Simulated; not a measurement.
This script for a scan of ordered alloys across composition of V-Li mixtures with the program's Python interface holds a mistake.

`run_alloy.py`
```python
from collections import Counter
import warnings

import dft as az
import numpy as np
import pandas as pd

KSPACING = 0.14
FILLING = 'gaussian'
WIDTH_EV = 0.05
EXTRA_BANDS = -2


def bcc(A, a):
    return (
        az.Lattice.bcc(a)
        .space_group(229)
        .atom(A, (0, 0, 0))
        .primitive()
    )

A_FIRST, A_LAST = 3.03, 3.51


def solve(name, crystal):
    calc = (
        crystal.calculation()
        .functional(az.Functional.PBE)
        .basis(41 * az.Ry)
        .kpoints(spacing=KSPACING)
        .occupations(FILLING, width=WIDTH_EV)
        .spin('collinear')
        .scf(extra_bands=EXTRA_BANDS)
        .band_table()
    )
    calc = calc.relax(force_tolerance=0.02, max_steps=30, cell=True)
    return calc.run(threads=1, pin='off')


def volume_per_atom(outcome):
    return abs(np.linalg.det(outcome.lattice.cell_ang)) / len(outcome.lattice.sites)


def counts(outcome):
    return Counter(site.symbol for site in outcome.lattice.sites)

warnings.simplefilter('ignore')

phases = {}
for k in range(2 + 1):
    a = A_FIRST + (A_LAST - A_FIRST) * k / 2
    cell = bcc('V', a).conventional().resolved()
    sites = [site.position for site in cell.sites if site.symbol == 'V']
    for position in sites[:k]:
        cell = cell.substitution('Li', at=position, replaces='V')
    phases[f'V{2 - k}Li{k}'] = cell.resolved()
moments = {'V': 1.5}
phases = {name: cell.moments({e: v for e, v in moments.items() if e in cell.species()}) for name, cell in phases.items()}

done = {}
for name, crystal in phases.items():
    done[name] = solve(name, crystal)
    print(f'{name}: {done[name].report["energy_sigma0_ev"]:.4f} eV, {len(done[name].lattice.sites)} atoms')

# mixing quantities against the straight line between the end members, both on this lattice
x = {name: counts(o)['Li'] / (counts(o)['V'] + counts(o)['Li']) for name, o in done.items()}
first, last = min(x, key=x.get), max(x, key=x.get)
energy = {name: o.report['energy_sigma0_ev'] / len(o.lattice.sites) for name, o in done.items()}
volume = {name: volume_per_atom(o) for name, o in done.items()}
rows = []
for name in sorted(done, key=x.get):
    line = lambda table: (1 - x[name]) * table[first] + x[name] * table[last]
    rows.append((name, x[name], 1000 * (energy[name] - line(energy)), volume[name], 100 * (volume[name] / line(volume) - 1)))
print(pd.DataFrame(rows, columns=['cell', 'x(Li)', 'E_mix (meV/atom)', 'V (A^3/atom)', 'excess V (%)']).round(4).to_string(index=False))
```

```console
$ python run_alloy.py
Traceback (most recent call last):
  File "run_alloy.py", line 62, in <module>
    done[name] = solve(name, crystal)
                 ~~~~~^^^^^^^^^^^^^^^
  File "run_alloy.py", line 37, in solve
    return calc.run(threads=1, pin='off')
           ~~~~~~~~^^^^^^^^^^^^^^^^^^^^^^
  ...
dft.RefusalError: YAML parse error: error: line 21 column 18: invalid u64
  --> <input>:21:18
   |
19 |     V: 1.5
20 | scf:
21 |   n_extra_bands: -2
   |                  ^ invalid u64
22 |   occupations:
23 |     method: gaussian
   |
```
(Library frames cut from the traceback.)

What is wrong, and how is it mended?

The fault: a negative count of extra bands. Mended:

`run_alloy.py`
```python
from collections import Counter
import warnings

import dft as az
import numpy as np
import pandas as pd

KSPACING = 0.14
FILLING = 'gaussian'
WIDTH_EV = 0.05


def bcc(A, a):
    return (
        az.Lattice.bcc(a)
        .space_group(229)
        .atom(A, (0, 0, 0))
        .primitive()
    )

A_FIRST, A_LAST = 3.03, 3.51


def solve(name, crystal):
    calc = (
        crystal.calculation()
        .functional(az.Functional.PBE)
        .basis(41 * az.Ry)
        .kpoints(spacing=KSPACING)
        .occupations(FILLING, width=WIDTH_EV)
        .spin('collinear')
        .band_table()
    )
    calc = calc.relax(force_tolerance=0.02, max_steps=30, cell=True)
    return calc.run(threads=1, pin='off')


def volume_per_atom(outcome):
    return abs(np.linalg.det(outcome.lattice.cell_ang)) / len(outcome.lattice.sites)


def counts(outcome):
    return Counter(site.symbol for site in outcome.lattice.sites)

warnings.simplefilter('ignore')

phases = {}
for k in range(2 + 1):
    a = A_FIRST + (A_LAST - A_FIRST) * k / 2
    cell = bcc('V', a).conventional().resolved()
    sites = [site.position for site in cell.sites if site.symbol == 'V']
    for position in sites[:k]:
        cell = cell.substitution('Li', at=position, replaces='V')
    phases[f'V{2 - k}Li{k}'] = cell.resolved()
moments = {'V': 1.5}
phases = {name: cell.moments({e: v for e, v in moments.items() if e in cell.species()}) for name, cell in phases.items()}

done = {}
for name, crystal in phases.items():
    done[name] = solve(name, crystal)
    print(f'{name}: {done[name].report["energy_sigma0_ev"]:.4f} eV, {len(done[name].lattice.sites)} atoms')

# mixing quantities against the straight line between the end members, both on this lattice
x = {name: counts(o)['Li'] / (counts(o)['V'] + counts(o)['Li']) for name, o in done.items()}
first, last = min(x, key=x.get), max(x, key=x.get)
energy = {name: o.report['energy_sigma0_ev'] / len(o.lattice.sites) for name, o in done.items()}
volume = {name: volume_per_atom(o) for name, o in done.items()}
rows = []
for name in sorted(done, key=x.get):
    line = lambda table: (1 - x[name]) * table[first] + x[name] * table[last]
    rows.append((name, x[name], 1000 * (energy[name] - line(energy)), volume[name], 100 * (volume[name] / line(volume) - 1)))
print(pd.DataFrame(rows, columns=['cell', 'x(Li)', 'E_mix (meV/atom)', 'V (A^3/atom)', 'excess V (%)']).round(4).to_string(index=False))
```

The mended script runs so:

```console
$ python run_alloy.py
V2Li0: -5824.8271 eV, 2 atoms
V1Li1: -3115.5076 eV, 2 atoms
V0Li2: -409.3763 eV, 2 atoms
 cell  x(Li)  E_mix (meV/atom)  V (A^3/atom)  excess V (%)
V2Li0    0.0            0.0000       13.4481        0.0000
V1Li1    0.5          797.0563       13.1283      -21.8909
V0Li2    1.0            0.0000       20.1671        0.0000
```

Notes:
- Absolute energies stand on the zero of these potentials, so only differences at equal settings mean something.
- The SCF didn't keep the moments it started from (some shrank, vanished or turned); what is printed is the state reached.
- These are small ordered cells, with both end members on the same lattice, which need not be their own; they aren't random solutions. Magnetic phases start from parallel moments and may not end in their lowest magnetic state. Differences under about 40 meV an atom lie within the error of mesh and functional.
- The cells are prototypes set up for this calculation and needn't exist.
- The script silences warnings, which a real study should read.
- The whole script took 2.7 min on 1 thread of Intel(R) Xeon(R) Platinum 8259CL CPU @ 2.50GHz (Skylake/Cascade Lake) (shared host), peak memory 0.62 GiB.
